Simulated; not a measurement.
# [SiH3O4]− (SMILES [O-][Si](O)(O)O) at RPA@PBE0/6-31G(d) (spherical functions)

What is the vertical singlet–triplet gap of [SiH3O4]− at RPA@PBE0/6-31G* (spherical functions)? 

Program for the calculation: unnamed code.

13 further runs of the same task are left out: 10 that didn't finish, 3 set aside as unsound or not needed. Runs told in other sessions of the task aren't counted.

## (1) The system as given

[SiH3O4]− has 8 atoms, charge -1, and is taken as a singlet. SMILES: `[O-][Si](O)(O)O`. The coordinates come from a PBE0-D4/def2-TZVPD relaxation. This is one conformer, not always the lowest.

Bond lengths: O1–Si2 1.558 Å, Si2–O3 1.684 Å, Si2–O4 1.684 Å, Si2–O5 1.684 Å, O3–H6 0.959 Å, O4–H7 0.959 Å, O5–H8 0.959 Å. Angles: O1–Si2–O3 115.2°, O1–Si2–O4 115.2°, O1–Si2–O5 115.2°, O3–Si2–O4 103.2°, O3–Si2–O5 103.2°, O4–Si2–O5 103.2°, Si2–O3–H6 107.0°, Si2–O4–H7 107.0°, Si2–O5–H8 107.0°.

## (2) A single-point energy at RPA@PBE0/6-31G(d) (spherical functions)

Input file input.yaml:

```yaml
crystal:
  periodic: [false, false, false]
  atoms:
    - {symbol: O, position_ang: [-1.413500, 0.197800, 0.825000]}
    - {symbol: Si, position_ang: [-0.078000, 0.010900, 0.045600]}
    - {symbol: O, position_ang: [1.319300, 0.127500, 0.978800]}
    - {symbol: O, position_ang: [0.191900, 1.122100, -1.191000]}
    - {symbol: O, position_ang: [0.099000, -1.475100, -0.727300]}
    - {symbol: H, position_ang: [1.074100, 0.563800, 1.796600]}
    - {symbol: H, position_ang: [-0.653700, 1.525800, -1.393900]}
    - {symbol: H, position_ang: [-0.539100, -2.072800, -0.333900]}
basis:
  gaussian:
    orbitals: 6-31G_st_-spherical.json
total_charge: -1
hamiltonian:
  xc: {name: PBE0}
correlation:
  method: rpa
  frozen_orbitals: {H: 0, O: 1, Si: 5}
accuracy: high
```

The basis set 6-31G* is read from a file made from the Basis Set Exchange's data (not shown).

On the command line:

```bash
$ dft run input.yaml --threads 1 --pin off --max-ram 2610MiB --events-out events.jsonl --progress --plain --runs-dir runs
```

Standard output:

```text
Warning: RAYON_NUM_THREADS=1 ignored (pool sized by the plan → 1); use --threads N
Functional definition: PBE0
  name "PBE0"
  parameter a = 0.25
  parameter kappa = 0.804
  parameter beta = 0.06672455060314922
  exchange = (1 - a)*pbe_x(kappa = kappa, mu = beta*pi^2/3) + a*exact_x
  correlation = pbe_c(beta = beta)
1756 factors; integrals over basis functions are off by at most 3.6e-9 eV
mean field evaluation 1: about -16100.4463 eV, gradient 6.0e1 eV
mean field evaluation 2: about -16100.6167 eV, gradient 6.0e1 eV
mean field evaluation 4: about -16106.4671 eV, gradient 1.6e1 eV
mean field evaluation 8: about -16106.9751 eV, gradient 3.0e-1 eV
mean field evaluation 16: about -16106.9753 eV, gradient 6.8e-5 eV
mean field -16106.97532313 eV, -591.9204254252 hartree, gradient 1.1e-8 eV, S^2 0.000000; 0 other end points of the search recorded, 0 dependent functions left out
9 core orbitals not correlated: weight in the atoms' cores, before any rotation towards them, 1.000 or more for the frozen orbitals, at most 0.000 for the correlated occupied ones
reference -16062.03588192 eV, -590.2689314218 hartree; 16, 16 occupied and 55, 55 virtual orbitals, 1756 factors
Total energy: -16091.11617382 eV, -591.3376124375 hartree
```

It took 11 s on 1 thread of Arm Neoverse V2, shared host; peak memory 0.26 GiB.

## (3) The triplet, same level

input.yaml: that of step 2 with these lines changed.

```diff
@@ -12,10 +12,7 @@
 basis:
-  gaussian:
-    orbitals: 6-31G_st_-spherical.json
+  gaussian: {orbitals: 6-31G_st_-spherical.json}
 total_charge: -1
-hamiltonian:
-  xc: {name: PBE0}
-correlation:
-  method: rpa
-  frozen_orbitals: {H: 0, O: 1, Si: 5}
+magnetization: {spin_polarized: true, initial_magnetization: 2}
+hamiltonian: {xc: pbe0}
+correlation: {method: rpa, frozen_orbitals: {H: 0, O: 1, Si: 5}}
 accuracy: high
```

The basis set 6-31G* is read from a file made from the Basis Set Exchange's data (not shown).

On the command line:

```bash
$ dft run input.yaml --threads 1 --pin off --max-ram 2610MiB --events-out events.jsonl --progress --plain --runs-dir runs
```

Standard output:

```text
Warning: RAYON_NUM_THREADS=1 ignored (pool sized by the plan → 1); use --threads N
Functional definition: PBE0
  name "PBE0"
  parameter a = 0.25
  parameter kappa = 0.804
  parameter beta = 0.06672455060314922
  exchange = (1 - a)*pbe_x(kappa = kappa, mu = beta*pi^2/3) + a*exact_x
  correlation = pbe_c(beta = beta)
1756 factors; integrals over basis functions are off by at most 3.6e-9 eV
mean field evaluation 1: about -16094.1467 eV, gradient 3.6e1 eV
mean field evaluation 2: about -16094.1678 eV, gradient 3.6e1 eV
mean field evaluation 4: about -16096.7978 eV, gradient 2.5e1 eV
mean field evaluation 8: about -16100.6822 eV, gradient 2.2e0 eV
mean field evaluation 16: about -16100.7087 eV, gradient 1.6e-2 eV
mean field evaluation 32: about -16100.7089 eV, gradient 1.0e-2 eV
mean field evaluation 64: about -16100.7087 eV, gradient 8.4e-3 eV
mean field evaluation 96: about -16100.7090 eV, gradient 2.8e-8 eV
mean field evaluation 128: about -16095.3171 eV, gradient 3.3e1 eV
mean field evaluation 160: about -16100.2332 eV, gradient 3.0e0 eV
mean field evaluation 192: about -16100.4586 eV, gradient 1.5e0 eV
mean field -16100.70901226 eV, -591.6901427481 hartree, gradient 1.0e-8 eV, S^2 2.003782; 14 other end points of the search recorded, 0 dependent functions left out
9 core orbitals not correlated: weight in the atoms' cores, before any rotation towards them, 1.000 or more for the frozen orbitals, at most 0.000 for the correlated occupied ones
reference -16055.42795843 eV, -590.0260947122 hartree; 17, 15 occupied and 54, 56 virtual orbitals, 1756 factors
Total energy: -16084.48215829 eV, -591.0938168637 hartree
```

Wall time 2.9 min (1 thread of Arm Neoverse V2, shared host); peak memory 0.53 GiB.

## (4) Outcome

Level: RPA@PBE0/6-31G* (spherical functions), 9 core orbitals frozen.

| quantity | value |
| --- | --- |
| singlet: total energy | -591.33761 Eh |
| singlet: RPA correlation energy (valence) | -1068.7 mEh |
| triplet: total energy | -591.09382 Eh |
| triplet: RPA correlation energy (valence) | -1067.7 mEh |
| triplet: ⟨S²⟩ of the reference determinant | 2.004 |
| vertical energy of the triplet above the singlet | 6.634 eV |

What this shows: At this shape the triplet lies 6.63 eV (153 kcal/mol) above the singlet. For an anion a state so high probably lies above electron detachment.
